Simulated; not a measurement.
# HfSi: one candidate structure

Where does HfSi go from the start given, zinc blende type (F-43m, No. 216)?

Program: an electronic-structure code. Level of theory: DFT r2SCAN, scalar-relativistic, plane waves, PAW. These are calculated values, not measurements.

## Step 1: The starting structure

Symmetry: F-43m, No. 216, cubic system. Conventional cell: a = 5.236 Å, b = 5.236 Å, c = 5.236 Å, α = 90.00°, β = 90.00°, γ = 90.00°. Around Hf (site symmetry -43m) lie 4 Si at 2.27 Å. Si (site symmetry -43m) has 4 Hf at 2.27 Å as nearest neighbours.

Structure file:

```
CELL_PARAMETERS angstrom
0.00000 2.61823 2.61823
2.61823 0.00000 2.61823
2.61823 2.61823 0.00000
ATOMIC_POSITIONS crystal
Hf 0.00000 0.00000 0.00000
Si 0.75000 0.75000 0.75000
```

This is candidate A: zinc blende type (F-43m, No. 216).

## Step 2: Probe: one point at the start (candidate A)

Contents of input.yaml:

```yaml
crystal:
  lattice:
    - [0.0, 2.6182268948, 2.6182268948]
    - [2.6182268948, 0.0, 2.6182268948]
    - [2.6182268948, 2.6182268948, 0.0]
  atoms:
    - { symbol: Hf, position: [0.0, 0.0, 0.0] }
    - { symbol: Si, position: [0.75, 0.75, 0.75] }
basis:
  ecutwfc: 500
kpoints:
  mp_grid: { grid: [6, 6, 6] }
hamiltonian:
  xc: r2scan
scf:
  occupations: { method: gaussian, width: 0.1 }
  lower_state_search: "off"
output:
  forces: true
  stress: true
  eigenvalues: true
```

Launch:

```console
$ dft run input.yaml --threads 1 --pin off --max-ram 3072MiB --backend cpu --events-out ev --progress --plain --runs-dir out
```

Log, cut to the lines that bear on the results:

```text
Warning: RAYON_NUM_THREADS=1 ignored (pool sized by the plan → 1); use --threads N
[...]
Pseudopotentials: kind: paw
Pseudopotential: Hf, paw, valence charge 26, recommended cutoff 500 eV (meta_gga), Hf.paw
Pseudopotential: Si, paw, valence charge 4, recommended cutoff 500 eV (meta_gga), Si.paw
Functional definition: r2SCAN
[...]
Crystal: 2 atoms, lattice volume = 35.896 Å³
Basis set: ecut = 500 eV, 941 PW (Γ), exchange–correlation on 120×120×120 points (64 copies of the dense FFT grid, shifted against one another)
Bands: 19, of which v1, the nominal top of the filled ones, is band 15 counted from 1 (14 counted from 0)
Symmetry: 24 space group operations
Space group: F-43m (ITA 216), of the structure as read, at distance tolerance 3.3e-5 Å
k-points: 16 of 216 (time reversal used)
[...]
SCF iter   1: F=-16368.586336 eV  HF=-16368.504696 eV  |F-HF|=8.16e-2  |Δ(HF+E_count)|=         —  Δρ=8.01e-3  dr2=2.22e-2  dr2_τ=4.91e-2  ethr=1.77e-3  ⟨swp⟩=5.4  Hψ=1485  notcnv=0
[...]
SCF iter   7: F=-16368.619454 eV  HF=-16368.619454 eV  |F-HF|=1.11e-9  |Δ(HF+E_count)|=   1.01e-6  Δρ=6.24e-6  dr2=1.11e-8  dr2_τ=1.99e-9  ethr=3.33e-10  ⟨swp⟩=7.1  Hψ=1518  notcnv=0
[...]
SCF converged after 7 iterations
Free energy (F): -16368.619454 eV
[...]
E sigma→0 (E₀):  -16368.617836 eV
Entropy (-TS):   -0.003235 eV (-1.617 meV/atom)
Fermi energy:    15.261810 eV
[...]
--- Forces (eV/Å), atoms counted from 1 ---
  atom   1  Hf    -0.00000000     0.00000000    -0.00000000
  atom   2  Si    -0.00000000     0.00000000     0.00000000
[...]
--- Stress (GPa, compression-positive) ---
       57.818318       0.000000      -0.000000
        0.000000      57.818318       0.000000
       -0.000000       0.000000      57.818318
  P = ⅓ Tr σ = 57.8183 GPa (578.183 kbar)
--- Band table (eV; the first three rows and the last of 16) ---
  k-point 0: bands = ["-47.4314", "-15.6331", "-15.6331", "-15.6331", "3.9116", "4.1168", "4.1168", "4.1168", "4.1529", "4.1529", "4.1529", "5.1953", "13.1526", "13.1526", "13.1526", "17.4018", "17.4018", "22.4191", "24.0434"]
[...]
```

It took 2 s on 1 thread of Intel Xeon 6975P-C (Granite Rapids), shared host; peak memory 0.46 GiB.

The probe gives pressure 57.8 GPa, largest force 0.00 eV/Å, gap on this mesh none (metal). Stress or forces are large, so a loose relaxation on a coarse mesh comes first.

## Step 3: Coarse relaxation (candidate A)

Edit input.yaml of step 2 so:

```diff
@@ -21 +21,6 @@
   eigenvalues: true
+relax:
+  adjacent_minimum: "off"
+  f_tol: 0.04
+  max_steps: 70
+  cell: { stress_tol: 0.4 }
```

Launch:

```console
$ dft run input.yaml --threads 1 --pin off --max-ram 3072MiB --backend cpu --events-out ev --progress --plain --runs-dir out
```

Log:

```text
Warning: RAYON_NUM_THREADS=1 ignored (pool sized by the plan → 1); use --threads N
Engine: dft, x86_64-unknown-linux-gnu
[... 4 set-up lines as earlier in the session ...]
  parameter k0 = 0.174
  parameter k1 = 0.065
  parameter a1 = 4.9479
  exchange = r2scan_x(k0 = k0, k1 = k1, a1 = a1)
  correlation = r2scan_c
Crystal: 2 atoms, lattice volume = 35.896 Å³
Basis set: ecut = 500 eV, 941 PW (Γ), exchange–correlation on 120×120×120 points (64 copies of the dense FFT grid, shifted against one another)
Bands: 19, of which v1, the nominal top of the filled ones, is band 15 counted from 1 (14 counted from 0)
[... 2 set-up lines as earlier in the session ...]
k-points: 16 of 216 (time reversal used)
Non-local potential: Hf, projectors of the file, l = 0: 3, l = 1: 2, l = 2: 2, l = 3: 3
Non-local potential: Si, projectors of the file, l = 0: 2, l = 1: 2, l = 2: 2
PAW form: soft (Blöchl's): semilocal exchange-correlation on the pseudo side does not see the compensation charge
PAW frozen core: Hf, regenerated for the run's functional (the file was generated under x = pbe(κ = 0.804, μ = 0.2195149727645171), c = pbe(β = 0.06672455060314922))
PAW frozen core: Si, regenerated for the run's functional (the file was generated under x = pbe(κ = 0.804, μ = 0.2195149727645171), c = pbe(β = 0.06672455060314922))
PAW one-centre angular grid: Hf, 974 points (default); XC on 160 Gauss nodes
PAW one-centre angular grid: Si, 302 points (default); XC on 160 Gauss nodes
Initial density: superposition of atomic densities (neutral atoms: chi_scale 0, normalization atom), corrected by the library's trained network
Initial wavefunctions: pseudopotential atomic-orbital guess
Functional: x = r2scan, c = r2scan; τ floored in thin density (d = 2e-4 eV/Å³)
SCF iter   1: F=-16368.586336 eV  HF=-16368.504696 eV  |F-HF|=8.16e-2  |Δ(HF+E_count)|=         —  Δρ=8.01e-3  dr2=2.22e-2  dr2_τ=4.91e-2  ethr=1.77e-3  ⟨swp⟩=5.4  Hψ=1485  notcnv=0
preconditioner: auto → none  [insulator: Δε(μ)=0.644 eV  Ē_g=17.189 eV  σ=0.100 eV  W_gap=0.88  n_scr=14 (ndim 8)  ℏωp=32.8 eV  f_vac=0.000  D(μ)=0.65/eV (n_scr^D=0)  ε∞_Penn≈4.6]
SCF iter   2: F=-16368.613273 eV  HF=-16368.624284 eV  |F-HF|=1.10e-2  |Δ(HF+E_count)|=   1.20e-1  Δρ=5.03e-3  dr2=7.20e-3  dr2_τ=1.36e-3  ethr=7.40e-5  ⟨swp⟩=2.2  Hψ=819  notcnv=0  defer=1
SCF iter   3: F=-16368.619037 eV  HF=-16368.619086 eV  |F-HF|=4.94e-5  |Δ(HF+E_count)|=   5.20e-3  Δρ=2.44e-3  dr2=1.11e-3  dr2_τ=1.51e-4  ethr=2.40e-5  ⟨swp⟩=2.0  Hψ=607  notcnv=0  defer=1
SCF iter   4: F=-16368.619421 eV  HF=-16368.619271 eV  |F-HF|=1.50e-4  |Δ(HF+E_count)|=   1.85e-4  Δρ=7.86e-4  dr2=9.83e-5  dr2_τ=1.54e-5  ethr=3.69e-6  ⟨swp⟩=2.2  Hψ=551  notcnv=0  defer=1
SCF iter   5: F=-16368.619450 eV  HF=-16368.619438 eV  |F-HF|=1.18e-5  |Δ(HF+E_count)|=   1.67e-4  Δρ=1.45e-4  dr2=3.48e-6  dr2_τ=4.55e-7  ethr=3.28e-7  ⟨swp⟩=2.4  Hψ=497  notcnv=0  defer=1
SCF iter   6: F=-16368.619453 eV  HF=-16368.619453 eV  |F-HF|=7.29e-7  |Δ(HF+E_count)|=   1.42e-5  Δρ=2.50e-5  dr2=1.82e-7  dr2_τ=1.30e-8  ethr=1.16e-8  ⟨swp⟩=2.0  Hψ=535  notcnv=0  defer=1
SCF iter   7: F=-16368.619454 eV  HF=-16368.619454 eV  |F-HF|=1.13e-9  |Δ(HF+E_count)|=   1.01e-6  Δρ=6.23e-6  dr2=1.11e-8  dr2_τ=2.03e-9  ethr=3.33e-10  ⟨swp⟩=7.1  Hψ=1516  notcnv=0
SCF 1 converged in 7 iterations: F = -16368.619454 eV  dr2 = 1.11e-8
relax step   1: F+E_penalty+E_count = -16368.61945364 eV  Δ(F+E_penalty+E_count) = +0.000e0 eV  max|allowed force component| = 4.626e-17 eV/Å  Δτ_max = 0.0000 Å  P = +57.818 GPa  Ω = 35.896 Å³  (7 SCF iters, dr2 threshold 1.00e-7 eV, accepted)
Crystal: 2 atoms, lattice volume = 41.406 Å³
Basis set: ecut = 500 eV, 1067 PW (Γ), exchange–correlation on 120×120×120 points (64 copies of the dense FFT grid, shifted against one another)
Initial density: handed on by an earlier stage of this run
Initial wavefunctions: those handed on with the density
iter 1 solved again at ethr=1.35e-4 eV; its pass at ethr=3.10e-3 eV (dr2=4.05e-2 eV) is discarded
SCF iter   1: F=-16370.071062 eV  HF=-16369.747422 eV  |F-HF|=3.24e-1  |Δ(HF+E_count)|=         —  Δρ=1.00e-2  dr2=4.10e-2  dr2_τ=4.05e-1  ethr=1.35e-4  ⟨swp⟩=1.3  Hψ=2231  notcnv=0
preconditioner: auto → Kerker (q_TF=auto, 2.586 Å⁻¹)  [metal: Δε(μ)=0.201 eV  Ē_g=12.047 eV  σ=0.100 eV  W_gap=0.50  n_scr=14 (ndim 8)  ℏωp=27.1 eV  f_vac=0.002  D(μ)=0.33/eV (n_scr^D=0)]
SCF iter   2: F=-16370.103004 eV  HF=-16370.103501 eV  |F-HF|=4.97e-4  |Δ(HF+E_count)|=   3.56e-1  Δρ=3.78e-3  dr2=7.38e-3  dr2_τ=1.08e-3  ethr=1.35e-4  ⟨swp⟩=2.0  Hψ=672  notcnv=0
preconditioner: auto → none  [insulator: Δε(μ)=0.339 eV  Ē_g=11.933 eV  σ=0.100 eV  W_gap=0.54  n_scr=14 (ndim 8)  ℏωp=27.1 eV  f_vac=0.001  D(μ)=0.40/eV (n_scr^D=0)  ε∞_Penn≈6.1]
SCF iter   3: F=-16370.103945 eV  HF=-16370.104189 eV  |F-HF|=2.44e-4  |Δ(HF+E_count)|=   6.88e-4  Δρ=1.57e-3  dr2=1.14e-3  dr2_τ=3.87e-5  ethr=2.46e-5  ⟨swp⟩=2.0  Hψ=442  notcnv=0
SCF iter   4: F=-16370.104207 eV  HF=-16370.104284 eV  |F-HF|=7.72e-5  |Δ(HF+E_count)|=   9.52e-5  Δρ=6.00e-4  dr2=2.11e-4  dr2_τ=6.59e-6  ethr=3.81e-6  ⟨swp⟩=2.0  Hψ=585  notcnv=0
SCF iter   5: F=-16370.104253 eV  HF=-16370.104280 eV  |F-HF|=2.69e-5  |Δ(HF+E_count)|=   3.79e-6  Δρ=2.43e-4  dr2=1.91e-5  dr2_τ=3.74e-6  ethr=7.02e-7  ⟨swp⟩=2.0  Hψ=544  notcnv=0
SCF iter   6: F=-16370.104263 eV  HF=-16370.104266 eV  |F-HF|=3.07e-6  |Δ(HF+E_count)|=   1.48e-5  Δρ=1.05e-4  dr2=6.11e-6  dr2_τ=2.12e-7  ethr=6.36e-8  ⟨swp⟩=2.0  Hψ=544  notcnv=0
SCF iter   7: F=-16370.104265 eV  HF=-16370.104265 eV  |F-HF|=1.79e-7  |Δ(HF+E_count)|=   2.07e-7  Δρ=2.82e-5  dr2=3.79e-7  dr2_τ=7.77e-9  ethr=2.04e-8  ⟨swp⟩=2.6  Hψ=544  notcnv=0
SCF iter   8: F=-16370.104265 eV  HF=-16370.104265 eV  |F-HF|=2.73e-8  |Δ(HF+E_count)|=   4.25e-8  Δρ=1.01e-5  dr2=5.64e-8  dr2_τ=1.01e-9  ethr=6.67e-10  ⟨swp⟩=7.2  Hψ=1694  notcnv=0
SCF 2 converged in 8 iterations: F = -16370.104265 eV  dr2 = 5.64e-8
relax step   2: F+E_penalty+E_count = -16370.10426530 eV  Δ(F+E_penalty+E_count) = -1.485e0 eV  max|allowed force component| = 9.714e-17 eV/Å  Δτ_max = 0.0000 Å  P = +30.952 GPa  Ω = 41.406 Å³  energy of the carried Pulay correction = -3.151e-4 eV  (8 SCF iters, dr2 threshold 2.00e-7 eV, accepted)
Crystal: 2 atoms, lattice volume = 47.605 Å³
Basis set: ecut = 500 eV, 1243 PW (Γ), exchange–correlation on 120×120×120 points (64 copies of the dense FFT grid, shifted against one another)
iter 1 solved again at ethr=1.30e-4 eV; its pass at ethr=3.10e-3 eV (dr2=3.89e-2 eV) is discarded
SCF iter   1: F=-16370.888530 eV  HF=-16370.593597 eV  |F-HF|=2.95e-1  |Δ(HF+E_count)|=         —  Δρ=8.42e-3  dr2=3.90e-2  dr2_τ=3.67e-1  ethr=1.30e-4  ⟨swp⟩=1.6  Hψ=2336  notcnv=0
preconditioner: auto → none  [insulator: Δε(μ)=0.231 eV  Ē_g=11.876 eV  σ=0.100 eV  W_gap=0.59  n_scr=14 (ndim 8)  ℏωp=25.2 eV  f_vac=0.007  D(μ)=0.43/eV (n_scr^D=0)  ε∞_Penn≈5.5]
SCF iter   2: F=-16370.914016 eV  HF=-16370.923536 eV  |F-HF|=9.52e-3  |Δ(HF+E_count)|=   3.30e-1  Δρ=4.30e-3  dr2=1.52e-2  dr2_τ=1.77e-3  ethr=1.30e-4  ⟨swp⟩=2.4  Hψ=695  notcnv=0
SCF iter   3: F=-16370.920344 eV  HF=-16370.920241 eV  |F-HF|=1.03e-4  |Δ(HF+E_count)|=   3.30e-3  Δρ=1.71e-3  dr2=1.31e-3  dr2_τ=1.05e-4  ethr=5.06e-5  ⟨swp⟩=2.4  Hψ=568  notcnv=0
SCF iter   4: F=-16370.920455 eV  HF=-16370.920690 eV  |F-HF|=2.35e-4  |Δ(HF+E_count)|=   4.50e-4  Δρ=5.90e-4  dr2=1.09e-4  dr2_τ=3.12e-5  ethr=4.36e-6  ⟨swp⟩=2.0  Hψ=561  notcnv=0
SCF iter   5: F=-16370.920605 eV  HF=-16370.920623 eV  |F-HF|=1.83e-5  |Δ(HF+E_count)|=   6.67e-5  Δρ=2.96e-4  dr2=5.07e-5  dr2_τ=2.45e-6  ethr=3.64e-7  ⟨swp⟩=3.0  Hψ=683  notcnv=0
SCF iter   6: F=-16370.920624 eV  HF=-16370.920625 eV  |F-HF|=1.05e-6  |Δ(HF+E_count)|=   1.23e-6  Δρ=5.85e-5  dr2=2.05e-6  dr2_τ=1.13e-7  ethr=1.69e-7  ⟨swp⟩=2.0  Hψ=435  notcnv=0
SCF iter   7: F=-16370.920624 eV  HF=-16370.920624 eV  |F-HF|=7.38e-8  |Δ(HF+E_count)|=   2.97e-7  Δρ=1.41e-5  dr2=1.36e-7  dr2_τ=1.24e-9  ethr=6.67e-10  ⟨swp⟩=5.9  Hψ=2061  notcnv=0
SCF 3 converged in 7 iterations: F = -16370.920624 eV  dr2 = 1.36e-7
relax step   3: F+E_penalty+E_count = -16370.92062420 eV  Δ(F+E_penalty+E_count) = -8.164e-1 eV  max|allowed force component| = 1.110e-16 eV/Å  Δτ_max = 0.0000 Å  P = +12.937 GPa  Ω = 47.605 Å³  energy of the carried Pulay correction = -6.203e-4 eV  (7 SCF iters, dr2 threshold 2.00e-7 eV, accepted)
[... 12 lines left out ...]
relax step   4: F+E_penalty+E_count = -16371.18447247 eV  Δ(F+E_penalty+E_count) = -2.638e-1 eV  max|allowed force component| = 1.191e-16 eV/Å  Δτ_max = 0.0000 Å  P = +2.577 GPa  Ω = 53.318 Å³  energy of the carried Pulay correction = -8.648e-4 eV  (7 SCF iters, dr2 threshold 2.00e-7 eV, accepted)
[... 11 lines left out ...]
relax step   5: F+E_penalty+E_count = -16371.19891179 eV  Δ(F+E_penalty+E_count) = -1.444e-2 eV  max|allowed force component| = 1.642e-16 eV/Å  Δτ_max = 0.0000 Å  P = +0.304 GPa  Ω = 54.957 Å³  energy of the carried Pulay correction = -9.294e-4 eV  (6 SCF iters, dr2 threshold 2.00e-7 eV, accepted)
[... 10 lines left out ...]
relax step   6: F+E_penalty+E_count = -16371.20359943 eV  Δ(F+E_penalty+E_count) = -4.688e-3 eV  max|allowed force component| = 1.845e-16 eV/Å  Δτ_max = 0.0000 Å  P = +0.407 GPa  Ω = 54.957 Å³  stress off target by 4.07e-1 GPa  SCF on the basis re-selected at this cell (its energy is not comparable with the rows above)  (5 SCF iters)
[... 9 lines left out ...]
relax step   7: F+E_penalty+E_count = -16371.20399042 eV  Δ(F+E_penalty+E_count) = -3.910e-4 eV  max|allowed force component| = 1.642e-16 eV/Å  Δτ_max = 0.0000 Å  P = +0.007 GPa  Ω = 55.272 Å³  energy of the carried Pulay correction = -1.391e-5 eV  (4 SCF iters, dr2 threshold 2.00e-7 eV, accepted)
iter 1 solved again at ethr=6.47e-8 eV; its pass at ethr=3.10e-3 eV (dr2=1.94e-5 eV) is discarded
SCF iter   1: F=-16371.204006 eV  HF=-16371.204006 eV  |F-HF|=3.63e-9  |Δ(HF+E_count)|=         —  Δρ=1.86e-5  dr2=1.26e-7  dr2_τ=3.60e-8  ethr=6.47e-8  ⟨swp⟩=3.4  Hψ=2395  notcnv=0
preconditioner: auto → none  [insulator: Δε(μ)=0.316 eV  Ē_g=11.693 eV  σ=0.100 eV  W_gap=0.97  n_scr=14 (ndim 8)  ℏωp=23.4 eV  f_vac=0.017  D(μ)=0.04/eV (n_scr^D=0)  ε∞_Penn≈5.0]
SCF iter   2: F=-16371.204002 eV  HF=-16371.204002 eV  |F-HF|=2.50e-8  |Δ(HF+E_count)|=   3.68e-6  Δρ=9.06e-6  dr2=2.45e-8  dr2_τ=2.87e-9  ethr=4.19e-10  ⟨swp⟩=2.0  Hψ=544  notcnv=0
SCF iter   3: F=-16371.204002 eV  HF=-16371.204002 eV  |F-HF|=5.04e-9  |Δ(HF+E_count)|=   2.37e-8  Δρ=4.02e-6  dr2=4.95e-9  dr2_τ=6.39e-10  ethr=8.15e-11  ⟨swp⟩=2.0  Hψ=480  notcnv=0
SCF iter   4: F=-16371.204002 eV  HF=-16371.204002 eV  |F-HF|=2.50e-9  |Δ(HF+E_count)|=   7.67e-9  Δρ=1.44e-6  dr2=2.14e-9  dr2_τ=2.40e-10  ethr=4.27e-12  ⟨swp⟩=5.4  Hψ=1273  notcnv=0
SCF iter   5: F=-16371.204002 eV  HF=-16371.204002 eV  |F-HF|=3.64e-12  |Δ(HF+E_count)|=  7.77e-10  Δρ=1.95e-7  dr2=1.92e-11  dr2_τ=4.85e-12  ethr=4.27e-12  ⟨swp⟩=4.4  Hψ=1095  notcnv=0
SCF 8 converged in 5 iterations: F = -16371.204002 eV  dr2 = 1.92e-11
relax step   8: F+E_penalty+E_count = -16371.20400200 eV  Δ(F+E_penalty+E_count) = -1.157e-5 eV  max|allowed force component| = 1.480e-16 eV/Å  Δτ_max = 0.0000 Å  P = +0.007 GPa  Ω = 55.272 Å³  stress off target by 7.41e-3 GPa  SCF on the basis re-selected at this cell (its energy is not comparable with the rows above)  (5 SCF iters)
basis re-selected at this cell: Δ(F+E_penalty+E_count) = -1.157e-5 eV, ΔP = -0.000 GPa vs the last step (what re-selecting the basis moved, of the pressure what is left beyond the Pulay correction that the steps carried, after the strain that the cell walked since its last selection, with what the two solves' SCF thresholds leave and, on support functions, any second-order correction that the steps lacked; it is no measure of the basis error at this ecutwfc). This SCF's stress stands 7.41e-3 GPa from its target on what of the cell is left free (relax.cell.stress_tol is 4.00e-1 GPa) and its largest allowed force component is 1.48e-16 eV/Å (relax.f_tol is 4.00e-2 eV/Å): within both
SCF converged after 5 iterations
Free energy (F): -16371.204002 eV
Harris-Foulkes:  -16371.204002 eV  (|F-HF|=3.64e-12)
Internal energy: -16371.203796 eV  (E = F + TS)
E sigma→0 (E₀):  -16371.203899 eV
Entropy (-TS):   -0.000206 eV (-0.103 meV/atom)
Fermi energy:    8.957103 eV
--- Per-component energies (eV) ---
  E_band       = -250.467561
  E_kinetic    = 460.400371
  E_local      = -7073.170319  (includes V_loc(G=0)·N_el)
  E_nonlocal   = -1222.767157
  E_hartree    = 3243.657835
  E_xc         = -332.721148
  E_vxc        = -339.567985  (∫ρ·V_xc dr)
  E_paw        = -7470.482404  (= ΣΔE_a)
  E_vpaw       = 1421.218815  (= ΣTr[D̂ρ^β])
  E_aug_tail   = 0.000004  (compensation charges beyond the density's cutoff)
  E_vtau       = 16.103213  (kinetic-family band-sum trace: ∫τ·v_τ [+ j·A + Jᵃ·Aᵃ] dr)
  E_ewald      = -3976.366066
  E_core_change = 0.245089  (= ΣΔE_core)
  E_smearing   = -0.000206  (= −TS)
  E_closure    = 0.000000  (closes the sum)
  Σ components = -16371.204002   (vs F -16371.204002, Δ=0.00e0)
--- Forces (eV/Å), atoms counted from 1 ---
  atom   1  Hf    -0.00000000     0.00000000     0.00000000
  atom   2  Si    -0.00000000     0.00000000     0.00000000
  max |Σ_I F_I| component: 3.89e-16 eV/Å
--- Stress (GPa, compression-positive) ---
        0.007414      -0.000000      -0.000000
       -0.000000       0.007414      -0.000000
       -0.000000      -0.000000       0.007414
  P = ⅓ Tr σ = 0.0074 GPa (0.074 kbar)
--- Band table (eV; the first three rows and the last of 16) ---
  k-point 0: bands = ["-55.1171", "-23.0844", "-23.0844", "-23.0844", "-3.5653", "-3.5637", "-3.5637", "-3.5637", "-3.5477", "-3.5477", "-3.5477", "0.3976", "7.5333", "7.5333", "7.5333", "10.8400", "10.8400", "13.5808", "16.0862"]
  k-point 1: bands = ["-55.1169", "-23.0940", "-23.0859", "-23.0859", "-3.5659", "-3.5630", "-3.5630", "-3.5600", "-3.5493", "-3.5493", "-3.5477", "0.7004", "7.0978", "7.6656", "7.6656", "10.7304", "10.7304", "14.1634", "14.7360"]
  k-point 2: bands = ["-55.1165", "-23.1132", "-23.0889", "-23.0889", "-3.5666", "-3.5617", "-3.5617", "-3.5535", "-3.5522", "-3.5522", "-3.5476", "1.4182", "6.3835", "7.8654", "7.8654", "10.8905", "10.8905", "12.0224", "14.7132"]
  k-point 15: bands = ["-55.1161", "-23.1173", "-23.1039", "-23.0990", "-3.5642", "-3.5607", "-3.5606", "-3.5541", "-3.5534", "-3.5530", "-3.5470", "2.4513", "6.1840", "7.5917", "8.6750", "9.1803", "10.7937", "11.6565", "12.4075"]
--- Relaxed structure (6 steps of the walk, 6 accepted, 2 SCFs on fresh bases) ---
  F+E_penalty+E_count = -16371.20400200 eV   max|allowed force component| = 1.480e-16 eV/Å   (the final SCF, on the basis selected at the relaxed cell)
  cell:  # Å, volume = 55.2715 Å³
    - [1.0299817514953664e-32, 3.023364013473735, 3.023364013473735]
    - [3.023364013473735, -3.556808751920581e-33, 3.023364013473735]
    - [3.023364013473735, 3.023364013473735, 3.3601588059585626e-33]
  atoms:
    - { symbol: Hf, position: [1.0593198561700767e-34, -1.2460896318962647e-33, -3.5112717836523495e-34] }
    - { symbol: Si, position: [0.75, 0.75, 0.75] }
```

It took 25 s on 1 thread of Intel Xeon 6975P-C (Granite Rapids), shared host; peak memory 0.52 GiB.

The steps of the relaxation:

```
step  E - E(step 1) (eV/cell)  largest force component (eV/Å)  pressure (GPa)  volume (Å³)
   1                   0.0000                          0.0000           57.82        35.90
   2                  -1.4848                          0.0000           30.95        41.41
   3                  -2.3012                          0.0000           12.94        47.61
   4                  -2.5650                          0.0000            2.58        53.32
   5                  -2.5795                          0.0000            0.30        54.96
   6                  -2.5841                          0.0000            0.41        54.96
   7                  -2.5845                          0.0000            0.01        55.27
   8                  -2.5845                          0.0000            0.01        55.27
```

Step 1 is the start. Steps 6, 8 each repeat the geometry before them on a plane-wave basis chosen anew, so the energy can jump there without any move.

Lengths and angles in the start's conventional setting:

|  | before | after | change |
| --- | --- | --- | --- |
| a (Å) | 5.236 | 6.047 | +15.5 % |
| b (Å) | 5.236 | 6.047 | +15.5 % |
| c (Å) | 5.236 | 6.047 | +15.5 % |
| volume (Å³/atom) | 17.95 | 27.64 | +54.0 % |
| shortest distance (Å) | 2.267 | 2.618 | +15.5 % |
| space group (0.01 Å) | F-43m | F-43m | same |

Forces and stress were held to the start's 24 operations: a distortion of lower symmetry was not tested.

(Continued in part 2 of 2.)
